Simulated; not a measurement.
# CaSnTeS: from a guess to a relaxed structure

Where does this trial cell of CaSnTeS go when cell and atoms are let free?

Program: an electronic-structure code. Level of theory: DFT PBE, scalar-relativistic, plane waves, PAW. These are calculated values, not measurements.

### Step 1. The structure to begin with

The structure is hexagonal, space group P6_3mc (No. 186). Conventional cell: a = 3.095 Å, b = 3.095 Å, c = 13.869 Å, α = 90.00°, β = 90.00°, γ = 120.00°. Ca (site symmetry 3m) has 3 Te at 2.56 Å and 3 S at 2.56 Å in its first shell of neighbours. Sn (site symmetry 3m) has 3 S at 2.29 Å and 3 Te at 2.57 Å in its first shell of neighbours. Around Te (site symmetry 3m) lie 3 Ca at 2.56 Å and 3 Sn at 2.57 Å. Around S (site symmetry 3m) lie 3 Sn at 2.29 Å and 3 Ca at 2.56 Å.

As a file:

```cif
data_structure
_symmetry_space_group_name_H-M 'P6_3mc'
_symmetry_Int_Tables_number 186
_cell_length_a 3.0952
_cell_length_b 3.0952
_cell_length_c 13.8694
_cell_angle_alpha 90.000
_cell_angle_beta 90.000
_cell_angle_gamma 120.000
_cell_volume 115.07
loop_
_atom_site_label
_atom_site_type_symbol
_atom_site_symmetry_multiplicity
_atom_site_Wyckoff_symbol
_atom_site_fract_x
_atom_site_fract_y
_atom_site_fract_z
_atom_site_occupancy
Ca1 Ca 2 b 0.66667 0.33333 0.36804 1
Sn1 Sn 2 b 0.66667 0.33333 0.13320 1
Te1 Te 2 a 0.00000 0.00000 0.00000 1
S1 S 2 a 0.00000 0.00000 0.23607 1
```

Recipe of the guess: Ca between sheets of the TeMoS type, stage 1 (P6_3mc, No. 186). Lengths come from tabulated atomic sizes and are only a guess.

### Step 2. A first look at the guess

The input, input.yaml:

```yaml
crystal:
  lattice:
    - [3.09522591, 0.0, 0.0]
    - [-1.54761296, 2.68054427, 0.0]
    - [0.0, 0.0, 13.86936327]
  atoms:
    - { symbol: Ca, position: [0.66666667, 0.33333333, 0.36803501] }
    - { symbol: Ca, position: [0.33333333, 0.66666667, 0.86803501] }
    - { symbol: Sn, position: [0.66666667, 0.33333333, 0.13320137] }
    - { symbol: Sn, position: [0.33333333, 0.66666667, 0.63320137] }
    - { symbol: Te, position: [0.0, 0.0, 0.0] }
    - { symbol: Te, position: [0.0, 0.0, 0.5] }
    - { symbol: S, position: [0.0, 0.0, 0.23607001] }
    - { symbol: S, position: [0.0, 0.0, 0.73607001] }
basis:
  ecutwfc: 420
kpoints:
  mp_grid: { grid: [6, 6, 2] }
hamiltonian:
  xc: pbe
scf:
  occupations: { method: gaussian, width: 0.1 }
  lower_state_search: "off"
output:
  forces: true
  stress: true
  eigenvalues: true
```

On the command line:

```sh
> dft run input.yaml --threads 1 --pin off --max-ram 2560MiB --backend cpu --events-out ev --progress --plain --runs-dir out
```

Standard output (excerpt; [...] marks lines left out):

```text
[...]
SCF converged after 8 iterations
Free energy (F): -31429.940313 eV
[...]
E sigma→0 (E₀):  -31429.926685 eV
Entropy (-TS):   -0.027256 eV (-3.407 meV/atom)
Fermi energy:    20.099424 eV
[...]
--- Forces (eV/Å), atoms counted from 1 ---
  atom   1  Ca     0.00000000     0.00000000    -4.42890470
  atom   2  Ca    -0.00000000    -0.00000000    -4.42890470
  atom   3  Sn    -0.00000000    -0.00000000     0.31599855
  atom   4  Sn     0.00000000     0.00000000     0.31599855
  atom   5  Te     0.00000000     0.00000000    -2.45263600
  atom   6  Te    -0.00000000    -0.00000000    -2.45263600
  atom   7  S      0.00000000     0.00000000     6.56558649
  atom   8  S      0.00000000    -0.00000000     6.56558649
[...]
--- Stress (GPa, compression-positive) ---
      106.338284      -0.000000      -0.000000
       -0.000000     106.338284       0.000000
       -0.000000       0.000000     135.187274
  P = ⅓ Tr σ = 115.9546 GPa (1159.546 kbar)
--- Band table (eV; the first three rows and the last of 14) ---
[...]
```

It took 16 s on 1 thread of Intel Xeon at 2.50GHz (Skylake/Cascade Lake), shared host; peak memory 0.42 GiB.

The probe gives pressure 116.0 GPa, largest force 6.57 eV/Å, gap on this mesh none (metal). A cheap, loose relaxation comes first.

[end of part 1 of 3]
